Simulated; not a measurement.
# YBe4P: the cost of one run

Method: DFT PBE, scalar-relativistic, plane waves, PAW.

## (1) Starting point

The structure is tetragonal, space group I4_1/amd (No. 141). Conventional cell: a = 7.200 Å, b = 7.200 Å, c = 6.520 Å, α = 90.00°, β = 90.00°, γ = 90.00°. Y (site symmetry -4m2) is surrounded by 8 Be at 2.32 to 2.48 Å. Around Be (site symmetry m) lie 1 P at 1.77 Å. P (site symmetry -4m2) is surrounded by 4 Be at 1.77 Å.

Coordinates:

```cif
data_structure
_symmetry_space_group_name_H-M 'P 1'
_symmetry_Int_Tables_number 1
_cell_length_a 6.0452
_cell_length_b 6.0452
_cell_length_c 6.0452
_cell_angle_alpha 106.906
_cell_angle_beta 106.906
_cell_angle_gamma 114.734
_cell_volume 168.98
loop_
_atom_site_label
_atom_site_type_symbol
_atom_site_fract_x
_atom_site_fract_y
_atom_site_fract_z
_atom_site_occupancy
Y1 Y 0.75000 0.25000 0.50000 1
Y2 Y 0.00000 0.00000 0.00000 1
Be1 Be 0.13680 0.32110 0.81570 1
Be2 Be 0.07110 0.75540 0.68430 1
Be3 Be 0.50540 0.32110 0.18430 1
Be4 Be 0.07110 0.38680 0.31570 1
Be5 Be 0.61320 0.92890 0.68430 1
Be6 Be 0.67890 0.86320 0.18430 1
Be7 Be 0.24460 0.92890 0.31570 1
Be8 Be 0.67890 0.49460 0.81570 1
P1 P 0.25000 0.75000 0.50000 1
P2 P 0.50000 0.50000 0.00000 1
```

This is candidate A: zircon type (I4_1/amd, No. 141).

(A quick probe on a coarse mesh, which set the mesh and smearing, is not shown.)

## (3) Rough relaxation on the coarse mesh (candidate A)

Contents of input.yaml:

```yaml
crystal:
  lattice:
    - [-3.5998445583, 3.5998445583, 3.2599118825]
    - [3.5998445583, -3.5998445583, 3.2599118825]
    - [3.5998445583, 3.5998445583, -3.2599118825]
  atoms:
    - { symbol: "Y", position: [0.75, 0.25, 0.5] }
    - { symbol: "Y", position: [0.0, 0.0, 0.0] }
    - { symbol: Be, position: [0.1368, 0.3211, 0.8157] }
    - { symbol: Be, position: [0.0711, 0.7554, 0.6843] }
    - { symbol: Be, position: [0.5054, 0.3211, 0.1843] }
    - { symbol: Be, position: [0.0711, 0.3868, 0.3157] }
    - { symbol: Be, position: [0.6132, 0.9289, 0.6843] }
    - { symbol: Be, position: [0.6789, 0.8632, 0.1843] }
    - { symbol: Be, position: [0.2446, 0.9289, 0.3157] }
    - { symbol: Be, position: [0.6789, 0.4946, 0.8157] }
    - { symbol: P, position: [0.25, 0.75, 0.5] }
    - { symbol: P, position: [0.5, 0.5, 0.0] }
basis:
  ecutwfc: 420
kpoints:
  mp_grid: { grid: [4, 4, 4] }
hamiltonian:
  xc: pbe
scf:
  occupations: { method: gaussian, width: 0.1 }
  lower_state_search: "off"
output:
  forces: true
  stress: true
  eigenvalues: true
relax:
  adjacent_minimum: "off"
  f_tol: 0.04
  max_steps: 70
  cell: { stress_tol: 0.4 }
```

Command:

```console
dft run input.yaml --threads 1 --pin off --max-ram 2560MiB --backend cpu --events-out ev --progress --plain --runs-dir out
```

**Question.** How long does this run take on 1 thread of Oxide Virtual Turin-like (Zen 5), shared host, and how much memory does it need?

About 2 min, with a peak of 0.57 GiB.
